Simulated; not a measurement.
# Hf2H3: a trial structure relaxed, part 2 of 3

Where does Hf2H3 go from the start given, tetradymite type (R-3m, No. 166)?

DFT PBE, scalar-relativistic, plane waves, PAW. The steps go on from the part before.

### Step 3. A loose first relaxation

input.yaml

```yaml
crystal:
  lattice:
    - [1.5356568593, 0.8866119011, 7.1185485134]
    - [-1.5356568593, 0.8866119011, 7.1185485134]
    - [0.0, -1.7732238022, 7.1185485134]
  atoms:
    - { symbol: Hf, position: [0.4, 0.4, 0.4] }
    - { symbol: Hf, position: [0.6, 0.6, 0.6] }
    - { symbol: H, position: [0.0, 0.0, 0.0] }
    - { symbol: H, position: [0.2095, 0.2095, 0.2095] }
    - { symbol: H, position: [0.7905, 0.7905, 0.7905] }
basis:
  ecutwfc: 420
kpoints:
  mp_grid: { grid: [6, 6, 6] }
hamiltonian:
  xc: pbe
scf:
  occupations: { method: gaussian, width: 0.1 }
  lower_state_search: "off"
output:
  forces: true
  stress: true
  eigenvalues: true
relax:
  adjacent_minimum: "off"
  f_tol: 0.04
  max_steps: 70
  cell: { stress_tol: 0.4 }
```

The run is started by

```sh
dft run input.yaml --threads 1 --pin off --max-ram 2560MiB --backend cpu --events-out ev --progress --plain --runs-dir out
```

The program printed:

```text
Warning: RAYON_NUM_THREADS=1 ignored (pool sized by the plan → 1); use --threads N
basis.fft_grid_basis auto: the FFT boxes are laid along the combinations [[1, 0, -1], [0, 1, -1], [0, 0, 1]] of the cell's own vectors, 3.071, 3.071 and 7.336 Å long. The dense box has 24×24×50 points. Along the cell's own vectors, as sized, it would have 50×50×50, 4.34 times as many. Of the 12 symmetry operations that the crystal satisfies within crystal.symmetry.tolerance (time reversal apart; of a slab, those that keep its plane) the dense box along the cell's own vectors carries 12, and the one as laid loses 8 of those. basis.fft_grid_basis: typed keeps the cell's own vectors: state it where this run's energies or levels are differenced outside the engine with another run's, or held beside a run that keeps those vectors.
Engine: dft, aarch64-unknown-linux-gnu
Pseudopotentials: kind: paw
Pseudopotential: Hf, paw, valence charge 26, recommended cutoff 420 eV (normal), Hf.paw
Pseudopotential: H, paw, valence charge 1, recommended cutoff 420 eV (normal), H.paw
Functional definition: PBE
  parameter kappa = 0.804
  parameter beta = 0.06672455060314922
  exchange = pbe_x(kappa = kappa, mu = beta*pi^2/3)
  correlation = pbe_c(beta = beta)
Crystal: 5 atoms, lattice volume = 58.153 Å³
Basis set: ecut = 420 eV, 1109 PW (Γ), FFT grids on a1−a3, a2−a3, a3, exchange–correlation on 48×48×100 points (8 copies of the dense FFT grid, shifted against one another)
Bands: 33, of which v1, the nominal top of the filled ones, is band 28 counted from 1 (27 counted from 0)
Symmetry: 12 space group operations
Space group: R-3m (ITA 166), of the structure as read, at distance tolerance 3.9e-5 Å
k-points: 32 of 216
Non-local potential: Hf, projectors of the file, l = 0: 3, l = 1: 2, l = 2: 2, l = 3: 3
Non-local potential: H, projectors of the file, l = 0: 2, l = 1: 1
PAW form: soft (Blöchl's): semilocal exchange-correlation on the pseudo side does not see the compensation charge
PAW one-centre angular grid: Hf, 590 points (default); XC on 64 Gauss nodes
PAW one-centre angular grid: H, 110 points (default); XC on 64 Gauss nodes
Initial density: superposition of atomic densities (neutral atoms: chi_scale 0, normalization atom), corrected by the library's trained network
Initial wavefunctions: pseudopotential atomic-orbital guess
Functional: x = pbe(κ = 0.804, μ = 0.2195149727645171), c = pbe(β = 0.06672455060314922)
SCF iter   1: F=—  HF=-31490.851935 eV  |F-HF|=—  |Δ(HF+E_count)|=         —  Δρ=7.23e-3  dr2=6.06e-2  ethr=1.77e-3  ⟨swp⟩=3.9  Hψ=3318  notcnv=0
preconditioner: auto → LDOS  [metal: Δε(μ)=0.024 eV  Ē_g=17.072 eV  σ=0.100 eV  W_gap=0.13  n_scr=24 (ndim 8)  ℏωp=34.8 eV  f_vac=0.026  D(μ)=4.65/eV (n_scr^D=50)  β→1.0]
SCF iter   2: F=—  HF=-31490.844332 eV  |F-HF|=—  |Δ(HF+E_count)|=   7.60e-3  Δρ=2.21e-3  dr2=2.76e-3  ethr=1.10e-4  ⟨swp⟩=1.8  Hψ=1372  notcnv=0
SCF iter   3: F=—  HF=-31490.845315 eV  |F-HF|=—  |Δ(HF+E_count)|=   9.83e-4  Δρ=9.12e-4  dr2=9.53e-4  ethr=5.02e-6  ⟨swp⟩=2.0  Hψ=1749  notcnv=0
SCF iter   4: F=—  HF=-31490.845118 eV  |F-HF|=—  |Δ(HF+E_count)|=   1.97e-4  Δρ=5.89e-4  dr2=1.55e-4  ethr=1.73e-6  ⟨swp⟩=2.0  Hψ=1904  notcnv=0
SCF iter   5: F=—  HF=-31490.844923 eV  |F-HF|=—  |Δ(HF+E_count)|=   1.95e-4  Δρ=1.52e-4  dr2=9.82e-6  ethr=2.82e-7  ⟨swp⟩=2.0  Hψ=1904  notcnv=0
SCF iter   6: F=—  HF=-31490.844946 eV  |F-HF|=—  |Δ(HF+E_count)|=   2.33e-5  Δρ=3.90e-5  dr2=1.07e-6  ethr=1.79e-8  ⟨swp⟩=2.0  Hψ=1904  notcnv=0
SCF iter   7: F=—  HF=-31490.844946 eV  |F-HF|=—  |Δ(HF+E_count)|=   5.85e-8  Δρ=1.39e-5  dr2=1.02e-7  ethr=1.94e-9  ⟨swp⟩=2.0  Hψ=1841  notcnv=0
SCF iter   8: F=-31490.844946 eV  HF=-31490.844946 eV  |F-HF|=4.47e-9  |Δ(HF+E_count)|=   5.60e-9  Δρ=3.78e-6  dr2=5.33e-9  ethr=1.82e-10  ⟨swp⟩=7.6  Hψ=4291  notcnv=0
SCF 1 converged in 8 iterations: F = -31490.844946 eV  dr2 = 5.33e-9
relax step   1: F+E_penalty+E_count = -31490.84494613 eV  Δ(F+E_penalty+E_count) = +0.000e0 eV  max|allowed force component| = 6.420e-1 eV/Å  Δτ_max = 0.0000 Å  P = -3.080 GPa  Ω = 58.153 Å³  (8 SCF iters, dr2 threshold 1.00e-7 eV, accepted)
Crystal: 5 atoms, lattice volume = 56.016 Å³
Basis set: ecut = 420 eV, 1085 PW (Γ), FFT grids on a1−a3, a2−a3, a3, exchange–correlation on 48×48×100 points (8 copies of the dense FFT grid, shifted against one another)
Initial density: handed on by an earlier stage of this run
Initial wavefunctions: those handed on with the density
iter 1 solved again at ethr=7.05e-4 eV; its pass at ethr=3.10e-3 eV (dr2=3.88e-1 eV) is discarded
SCF iter   1: F=—  HF=-31491.017889 eV  |F-HF|=—  |Δ(HF+E_count)|=         —  Δρ=2.20e-2  dr2=3.88e-1  ethr=7.05e-4  ⟨swp⟩=1.0  Hψ=5527  notcnv=0
preconditioner: auto → LDOS  [metal: Δε(μ)=0.022 eV  Ē_g=17.109 eV  σ=0.100 eV  W_gap=0.12  n_scr=22 (ndim 8)  ℏωp=35.4 eV  f_vac=0.101  D(μ)=5.21/eV (n_scr^D=62)  β→1.0]
SCF iter   2: F=—  HF=-31490.931055 eV  |F-HF|=—  |Δ(HF+E_count)|=   8.68e-2  Δρ=6.77e-3  dr2=1.28e-2  ethr=7.05e-4  ⟨swp⟩=2.5  Hψ=1432  notcnv=0
SCF iter   3: F=—  HF=-31490.938829 eV  |F-HF|=—  |Δ(HF+E_count)|=   7.77e-3  Δρ=2.06e-3  dr2=3.70e-3  ethr=2.32e-5  ⟨swp⟩=2.0  Hψ=2285  notcnv=0  defer=14
SCF iter   4: F=—  HF=-31490.936469 eV  |F-HF|=—  |Δ(HF+E_count)|=   2.36e-3  Δρ=9.41e-4  dr2=1.04e-3  ethr=6.73e-6  ⟨swp⟩=2.0  Hψ=1913  notcnv=0  defer=14
SCF iter   5: F=—  HF=-31490.936292 eV  |F-HF|=—  |Δ(HF+E_count)|=   1.77e-4  Δρ=4.19e-4  dr2=1.23e-4  ethr=1.90e-6  ⟨swp⟩=2.0  Hψ=1656  notcnv=0  defer=14
SCF iter   6: F=—  HF=-31490.936290 eV  |F-HF|=—  |Δ(HF+E_count)|=   2.28e-6  Δρ=1.69e-4  dr2=3.42e-5  ethr=2.23e-7  ⟨swp⟩=2.3  Hψ=1792  notcnv=0  defer=14
SCF iter   7: F=—  HF=-31490.936288 eV  |F-HF|=—  |Δ(HF+E_count)|=   1.76e-6  Δρ=6.47e-5  dr2=1.70e-6  ethr=6.21e-8  ⟨swp⟩=2.0  Hψ=1410  notcnv=0  defer=14
SCF iter   8: F=-31490.936288 eV  HF=-31490.936288 eV  |F-HF|=1.23e-8  |Δ(HF+E_count)|=   2.98e-7  Δρ=1.76e-5  dr2=1.19e-7  ethr=9.09e-10  ⟨swp⟩=8.3  Hψ=5502  notcnv=0
the search or the solves at the SCF's close seem to have found levels that the self-consistency loop had missed (the run counts 1). By its estimate they hold under 1e-12 electrons; where the run keeps them, the occupations were computed again with them
SCF 2 converged in 8 iterations: F = -31490.936288 eV  dr2 = 1.19e-7
relax step   2: F+E_penalty+E_count = -31490.93628818 eV  Δ(F+E_penalty+E_count) = -9.134e-2 eV  max|allowed force component| = 7.695e-1 eV/Å  Δτ_max = 0.1948 Å  P = +6.017 GPa  Ω = 56.016 Å³  energy of the carried Pulay correction = +1.668e-3 eV  (8 SCF iters, dr2 threshold 5.00e-7 eV, accepted)
Crystal: 5 atoms, lattice volume = 60.395 Å³
Basis set: ecut = 420 eV, 1177 PW (Γ), FFT grids on a1−a3, a2−a3, a3, exchange–correlation on 48×48×100 points (8 copies of the dense FFT grid, shifted against one another)
iter 1 solved again at ethr=2.21e-4 eV; its pass at ethr=3.10e-3 eV (dr2=1.22e-1 eV) is discarded
SCF iter   1: F=—  HF=-31491.039301 eV  |F-HF|=—  |Δ(HF+E_count)|=         —  Δρ=9.26e-3  dr2=1.23e-1  ethr=2.21e-4  ⟨swp⟩=1.0  Hψ=5232  notcnv=0
preconditioner: auto → LDOS  [metal: Δε(μ)=0.004 eV  Ē_g=17.126 eV  σ=0.100 eV  W_gap=0.03  n_scr=24 (ndim 8)  ℏωp=34.1 eV  f_vac=0.138  D(μ)=6.73/eV (n_scr^D=94)  β→1.0]
SCF iter   2: F=—  HF=-31491.021237 eV  |F-HF|=—  |Δ(HF+E_count)|=   1.81e-2  Δρ=5.05e-3  dr2=1.25e-2  ethr=2.21e-4  ⟨swp⟩=2.3  Hψ=1995  notcnv=0
SCF iter   3: F=—  HF=-31491.023154 eV  |F-HF|=—  |Δ(HF+E_count)|=   1.92e-3  Δρ=2.52e-3  dr2=7.75e-3  ethr=2.27e-5  ⟨swp⟩=2.0  Hψ=2135  notcnv=0  defer=1
SCF iter   4: F=—  HF=-31491.020478 eV  |F-HF|=—  |Δ(HF+E_count)|=   2.68e-3  Δρ=1.12e-3  dr2=2.53e-3  ethr=1.41e-5  ⟨swp⟩=2.1  Hψ=1762  notcnv=0  defer=1
SCF iter   5: F=—  HF=-31491.020263 eV  |F-HF|=—  |Δ(HF+E_count)|=   2.15e-4  Δρ=4.34e-4  dr2=1.15e-4  ethr=4.61e-6  ⟨swp⟩=2.0  Hψ=1761  notcnv=0  defer=1
SCF iter   6: F=—  HF=-31491.020238 eV  |F-HF|=—  |Δ(HF+E_count)|=   2.49e-5  Δρ=1.53e-4  dr2=1.50e-5  ethr=2.09e-7  ⟨swp⟩=2.0  Hψ=1868  notcnv=0  defer=1
SCF iter   7: F=—  HF=-31491.020242 eV  |F-HF|=—  |Δ(HF+E_count)|=   3.33e-6  Δρ=3.86e-5  dr2=5.27e-7  ethr=2.73e-8  ⟨swp⟩=2.0  Hψ=1237  notcnv=0  defer=1
SCF iter   8: F=-31491.020242 eV  HF=-31491.020242 eV  |F-HF|=1.69e-8  |Δ(HF+E_count)|=   3.98e-7  Δρ=7.51e-6  dr2=1.90e-8  ethr=9.09e-10  ⟨swp⟩=5.7  Hψ=4542  notcnv=0
SCF 3 converged in 8 iterations: F = -31491.020242 eV  dr2 = 1.90e-8
relax step   3: F+E_penalty+E_count = -31491.02024207 eV  Δ(F+E_penalty+E_count) = -8.395e-2 eV  max|allowed force component| = 3.949e-2 eV/Å  Δτ_max = 0.0773 Å  P = -0.317 GPa  Ω = 60.395 Å³  energy of the carried Pulay correction = -1.686e-3 eV  (8 SCF iters, dr2 threshold 5.00e-7 eV, accepted)
Crystal: 5 atoms, lattice volume = 60.834 Å³
Basis set: ecut = 420 eV, 1189 PW (Γ), FFT grids on a1−a3, a2−a3, a3, exchange–correlation on 48×48×100 points (8 copies of the dense FFT grid, shifted against one another)
iter 1 solved again at ethr=3.86e-6 eV; its pass at ethr=3.10e-3 eV (dr2=2.12e-3 eV) is discarded
SCF iter   1: F=—  HF=-31491.022084 eV  |F-HF|=—  |Δ(HF+E_count)|=         —  Δρ=2.76e-3  dr2=2.21e-3  ethr=3.86e-6  ⟨swp⟩=2.2  Hψ=5098  notcnv=0
preconditioner: auto → LDOS  [metal: Δε(μ)=0.011 eV  Ē_g=17.064 eV  σ=0.100 eV  W_gap=0.06  n_scr=24 (ndim 8)  ℏωp=34.0 eV  f_vac=0.140  D(μ)=6.76/eV (n_scr^D=94)  β→1.0]
SCF iter   2: F=—  HF=-31491.021809 eV  |F-HF|=—  |Δ(HF+E_count)|=   2.75e-4  Δρ=9.00e-4  dr2=3.07e-4  ethr=3.86e-6  ⟨swp⟩=2.0  Hψ=1940  notcnv=0
SCF iter   3: F=—  HF=-31491.021767 eV  |F-HF|=—  |Δ(HF+E_count)|=   4.23e-5  Δρ=3.12e-4  dr2=1.11e-4  ethr=5.58e-7  ⟨swp⟩=2.0  Hψ=1940  notcnv=0
SCF iter   4: F=—  HF=-31491.021741 eV  |F-HF|=—  |Δ(HF+E_count)|=   2.59e-5  Δρ=8.20e-5  dr2=8.47e-6  ethr=2.03e-7  ⟨swp⟩=2.0  Hψ=1871  notcnv=0
SCF iter   5: F=—  HF=-31491.021745 eV  |F-HF|=—  |Δ(HF+E_count)|=   3.66e-6  Δρ=5.34e-5  dr2=1.71e-6  ethr=1.54e-8  ⟨swp⟩=2.0  Hψ=1875  notcnv=0
SCF iter   6: F=-31491.021743 eV  HF=-31491.021743 eV  |F-HF|=8.95e-8  |Δ(HF+E_count)|=   1.14e-6  Δρ=1.61e-5  dr2=3.47e-7  ethr=9.09e-10  ⟨swp⟩=6.0  Hψ=5026  notcnv=0
SCF 4 converged in 6 iterations: F = -31491.021743 eV  dr2 = 3.47e-7
relax step   4: F+E_penalty+E_count = -31491.02174340 eV  Δ(F+E_penalty+E_count) = -1.501e-3 eV  max|allowed force component| = 5.305e-3 eV/Å  Δτ_max = 0.0251 Å  P = -0.089 GPa  Ω = 60.834 Å³  energy of the carried Pulay correction = -2.009e-3 eV  (6 SCF iters, dr2 threshold 5.00e-7 eV, accepted)
Crystal: 5 atoms, lattice volume = 61.464 Å³
Basis set: ecut = 420 eV, 1201 PW (Γ), FFT grids on a1−a3, a2−a3, a3, exchange–correlation on 48×48×100 points (8 copies of the dense FFT grid, shifted against one another)
iter 1 solved again at ethr=6.28e-6 eV; its pass at ethr=3.10e-3 eV (dr2=3.45e-3 eV) is discarded
SCF iter   1: F=—  HF=-31491.023046 eV  |F-HF|=—  |Δ(HF+E_count)|=         —  Δρ=3.58e-3  dr2=3.47e-3  ethr=6.28e-6  ⟨swp⟩=2.0  Hψ=5597  notcnv=0
preconditioner: auto → LDOS  [metal: Δε(μ)=0.006 eV  Ē_g=17.069 eV  σ=0.100 eV  W_gap=0.03  n_scr=24 (ndim 8)  ℏωp=33.8 eV  f_vac=0.156  D(μ)=6.82/eV (n_scr^D=94)  β→1.0]
SCF iter   2: F=—  HF=-31491.022662 eV  |F-HF|=—  |Δ(HF+E_count)|=   3.84e-4  Δρ=1.25e-3  dr2=6.27e-4  ethr=6.28e-6  ⟨swp⟩=2.0  Hψ=1968  notcnv=0
SCF iter   3: F=—  HF=-31491.022563 eV  |F-HF|=—  |Δ(HF+E_count)|=   9.89e-5  Δρ=4.03e-4  dr2=1.95e-4  ethr=1.14e-6  ⟨swp⟩=2.0  Hψ=1940  notcnv=0
SCF iter   4: F=—  HF=-31491.022514 eV  |F-HF|=—  |Δ(HF+E_count)|=   4.96e-5  Δρ=1.28e-4  dr2=2.31e-5  ethr=3.54e-7  ⟨swp⟩=2.0  Hψ=1865  notcnv=0
SCF iter   5: F=—  HF=-31491.022532 eV  |F-HF|=—  |Δ(HF+E_count)|=   1.82e-5  Δρ=8.27e-5  dr2=4.29e-6  ethr=4.20e-8  ⟨swp⟩=2.0  Hψ=1876  notcnv=0
SCF iter   6: F=—  HF=-31491.022529 eV  |F-HF|=—  |Δ(HF+E_count)|=   2.91e-6  Δρ=2.23e-5  dr2=6.59e-7  ethr=7.80e-9  ⟨swp⟩=2.0  Hψ=1940  notcnv=0
SCF iter   7: F=—  HF=-31491.022529 eV  |F-HF|=—  |Δ(HF+E_count)|=   1.43e-7  Δρ=6.23e-6  dr2=3.20e-8  ethr=1.20e-9  ⟨swp⟩=2.0  Hψ=1236  notcnv=0
SCF iter   8: F=-31491.022529 eV  HF=-31491.022529 eV  |F-HF|=4.80e-10  |Δ(HF+E_count)|=   8.79e-9  Δρ=1.58e-6  dr2=1.29e-9  ethr=5.82e-12  ⟨swp⟩=3.4  Hψ=4824  notcnv=0
SCF 5 converged in 8 iterations: F = -31491.022529 eV  dr2 = 1.29e-9
relax step   5: F+E_penalty+E_count = -31491.02252897 eV  Δ(F+E_penalty+E_count) = -7.856e-4 eV  max|allowed force component| = 1.901e-2 eV/Å  Δτ_max = 0.0270 Å  P = +0.119 GPa  Ω = 61.464 Å³  energy of the carried Pulay correction = -2.468e-3 eV  (8 SCF iters, accepted)
Basis set: ecut = 420 eV, 1201 PW (Γ), FFT grids on a1−a3, a2−a3, a3, exchange–correlation on 48×48×108 points (8 copies of the dense FFT grid, shifted against one another)
Initial wavefunctions: pseudopotential atomic-orbital guess (no wavefunctions were taken with the density)
iter 1 solved again at ethr=6.43e-8 eV; its pass at ethr=3.10e-3 eV (dr2=3.54e-5 eV) is discarded
SCF iter   1: F=—  HF=-31491.025262 eV  |F-HF|=—  |Δ(HF+E_count)|=         —  Δρ=2.76e-4  dr2=2.64e-6  ethr=6.43e-8  ⟨swp⟩=4.0  Hψ=6680  notcnv=0
preconditioner: auto → LDOS  [metal: Δε(μ)=0.026 eV  Ē_g=17.050 eV  σ=0.100 eV  W_gap=0.15  n_scr=24 (ndim 8)  ℏωp=33.8 eV  f_vac=0.152  D(μ)=6.78/eV (n_scr^D=94)  β→1.0]
SCF iter   2: F=—  HF=-31491.025673 eV  |F-HF|=—  |Δ(HF+E_count)|=   4.11e-4  Δρ=6.83e-5  dr2=1.89e-6  ethr=4.80e-9  ⟨swp⟩=3.0  Hψ=2165  notcnv=0
SCF iter   3: F=—  HF=-31491.025669 eV  |F-HF|=—  |Δ(HF+E_count)|=   3.99e-6  Δρ=2.07e-5  dr2=2.00e-7  ethr=3.44e-9  ⟨swp⟩=2.8  Hψ=2040  notcnv=0
SCF iter   4: F=—  HF=-31491.025669 eV  |F-HF|=—  |Δ(HF+E_count)|=   2.39e-7  Δρ=2.18e-6  dr2=2.46e-9  ethr=5.82e-12  ⟨swp⟩=5.1  Hψ=5925  notcnv=0
SCF iter   5: F=-31491.025669 eV  HF=-31491.025669 eV  |F-HF|=5.09e-10  |Δ(HF+E_count)|=   1.02e-9  Δρ=7.58e-7  dr2=6.24e-10  ethr=4.46e-12  ⟨swp⟩=4.9  Hψ=4153  notcnv=0
SCF 6 converged in 5 iterations: F = -31491.025669 eV  dr2 = 6.24e-10
relax step   6: F+E_penalty+E_count = -31491.02566886 eV  Δ(F+E_penalty+E_count) = -3.140e-3 eV  max|allowed force component| = 1.815e-2 eV/Å  Δτ_max = 0.0000 Å  P = +0.159 GPa  Ω = 61.464 Å³  stress off target by 2.78e-1 GPa  SCF on the basis re-selected at this cell (its energy is not comparable with the rows above)  (5 SCF iters)
basis re-selected at this cell: Δ(F+E_penalty+E_count) = -3.140e-3 eV, ΔP = +0.040 GPa vs the last step (what re-selecting the basis moved, of the pressure what is left beyond the Pulay correction that the steps carried, after the strain that the cell walked since its last selection, with what the two solves' SCF thresholds leave and, on support functions, any second-order correction that the steps lacked; it is no measure of the basis error at this ecutwfc). The dense FFT grid was sized anew with the basis: this SCF ran on 24×24×54 points, the steps before it on 24×24×50, so part of this shift can come from that change (see relax.cell in the input reference). This SCF's stress stands 2.78e-1 GPa from its target on what of the cell is left free (relax.cell.stress_tol is 4.00e-1 GPa) and its largest allowed force component is 1.82e-2 eV/Å (relax.f_tol is 4.00e-2 eV/Å): within both
SCF converged after 5 iterations
Free energy (F): -31491.025669 eV
Harris-Foulkes:  -31491.025669 eV  (|F-HF|=5.09e-10)
Internal energy: -31490.991760 eV  (E = F + TS)
E sigma→0 (E₀):  -31491.008714 eV
Entropy (-TS):   -0.033909 eV (-6.782 meV/atom)
Fermi energy:    14.461967 eV
--- Per-component energies (eV) ---
  E_band       = -191.435720
  E_kinetic    = 890.390468
  E_local      = -14123.562078  (includes V_loc(G=0)·N_el)
  E_nonlocal   = -2484.818911
  E_hartree    = 6624.682924
  E_xc         = -627.530789
  E_vxc        = -568.085678  (∫ρ·V_xc dr)
  E_paw        = -13856.048500  (= ΣΔE_a)
  E_vpaw       = 2845.275990  (= ΣTr[D̂ρ^β])
  E_aug_tail   = -0.003449  (compensation charges beyond the density's cutoff)
  E_ewald      = -7914.101424
  E_smearing   = -0.033909  (= −TS)
  E_closure    = -0.000000  (closes the sum)
  Σ components = -31491.025669   (vs F -31491.025669, Δ=0.00e0)
--- Forces (eV/Å), atoms counted from 1 ---
  atom   1  Hf     0.00000000     0.00000000    -0.01665685
  atom   2  Hf     0.00000000     0.00000000     0.01665685
  atom   3  H     -0.00000000     0.00000000    -0.00000000
  atom   4  H     -0.00000000     0.00000000    -0.01815005
  atom   5  H      0.00000000    -0.00000000     0.01815005
  max |Σ_I F_I| component: 3.47e-18 eV/Å
--- Stress (GPa, compression-positive) ---
        0.099877       0.000000      -0.000000
        0.000000       0.099877      -0.000000
       -0.000000       0.000000       0.277826
  P = ⅓ Tr σ = 0.1592 GPa (1.592 kbar)
--- Band table (eV; the first three rows and the last of 32) ---
  k-point 0: bands = ["-47.4527", "-47.4284", "-16.4643", "-16.0879", "-15.7451", "-15.7451", "-15.7071", "-15.7071", "2.5532", "2.5635", "2.6009", "2.6009", "2.6032", "2.6116", "2.6116", "2.6227", "2.6265", "2.6265", "2.6454", "2.6454", "2.7102", "2.7111", "5.0236", "7.5957", "9.4509", "13.8092", "13.8167", "15.4674", "15.4674", "15.9224", "15.9224", "18.2276", "18.2276"]
  k-point 1: bands = ["-47.4373", "-47.4159", "-16.4132", "-16.0972", "-15.9335", "-15.9090", "-15.7965", "-15.7478", "2.5674", "2.5730", "2.5948", "2.6078", "2.6087", "2.6161", "2.6174", "2.6193", "2.6258", "2.6334", "2.6351", "2.6439", "2.6911", "2.6920", "5.7787", "8.2019", "9.2334", "13.6087", "14.3516", "14.5436", "14.9108", "16.2269", "16.7241", "17.7447", "17.7997"]
  k-point 2: bands = ["-47.4056", "-47.3917", "-16.3951", "-16.3537", "-16.2163", "-16.0435", "-15.8953", "-15.8306", "2.5663", "2.5887", "2.5975", "2.6017", "2.6104", "2.6153", "2.6169", "2.6239", "2.6323", "2.6407", "2.6562", "2.6583", "2.6613", "2.6670", "7.2592", "8.6024", "9.7237", "12.7541", "13.1068", "14.3845", "16.0646", "16.5179", "17.4039", "18.2935", "19.1133"]
  k-point 31: bands = ["-47.4527", "-47.4284", "-16.4618", "-16.0907", "-15.7452", "-15.7452", "-15.7071", "-15.7071", "2.5535", "2.5631", "2.6009", "2.6009", "2.6030", "2.6116", "2.6116", "2.6229", "2.6264", "2.6264", "2.6456", "2.6456", "2.7102", "2.7111", "5.1888", "7.0285", "10.3487", "12.2673", "14.9285", "15.4590", "15.4590", "15.9330", "15.9330", "18.1881", "18.1881"]
--- Relaxed structure (5 steps of the walk, 5 accepted, 1 SCFs on fresh bases) ---
  F+E_penalty+E_count = -31491.02566886 eV   max|allowed force component| = 1.815e-2 eV/Å   (the final SCF, on the basis selected at the relaxed cell)
  cell:  # Å, volume = 61.4644 Å³
    - [1.5493832680991448, 0.8945368469149434, 7.3912072412389875]
    - [-1.5493832680991448, 0.8945368469149434, 7.3912072412389875]
    - [2.7594031962679426e-33, -1.7890736938298868, 7.3912072412389875]
  atoms:
    - { symbol: Hf, position: [0.394025989288734, 0.394025989288734, 0.394025989288734] }
    - { symbol: Hf, position: [0.605974010711266, 0.605974010711266, 0.605974010711266] }
    - { symbol: H, position: [6.498416440603866e-20, 6.498416440603866e-20, 6.498416440603902e-20] }
    - { symbol: H, position: [0.22468484529162222, 0.22468484529162222, 0.22468484529162222] }
    - { symbol: H, position: [0.7753151547083779, 0.7753151547083779, 0.7753151547083779] }
```

It took 25 s on 1 thread of Arm Neoverse V1, shared host; peak memory 0.37 GiB.

Step by step:

```
step  energy from step 1 (eV/cell)  largest force component (eV/Å)  pressure (GPa)  volume (Å³)
   1                        0.0000                          0.6420           -3.08        58.15
   2                       -0.0913                          0.7695            6.02        56.02
   3                       -0.1753                          0.0395           -0.32        60.40
   4                       -0.1768                          0.0053           -0.09        60.83
   5                       -0.1776                          0.0190            0.12        61.46
   6                       -0.1807                          0.0181            0.16        61.46
```

Step 1 is the start. Step 6 repeats the geometry before it on a plane-wave basis chosen anew for that cell, so its energy need not be comparable with the rows above.

Lengths and angles in the start's conventional setting:

|  | before | after | change |
| --- | --- | --- | --- |
| a (Å) | 3.071 | 3.099 | +0.9 % |
| b (Å) | 3.071 | 3.099 | +0.9 % |
| c (Å) | 21.356 | 22.174 | +3.8 % |
| volume (Å³/atom) | 11.63 | 12.29 | +5.7 % |
| shortest distance (Å) | 2.153 | 2.081 | -3.3 % |
| space group (0.01 Å) | R-3m | R-3m | same |

Forces and stress were held to the start's 12 operations: a distortion of lower symmetry was not tested.

(Continued in part 3 of 3.)
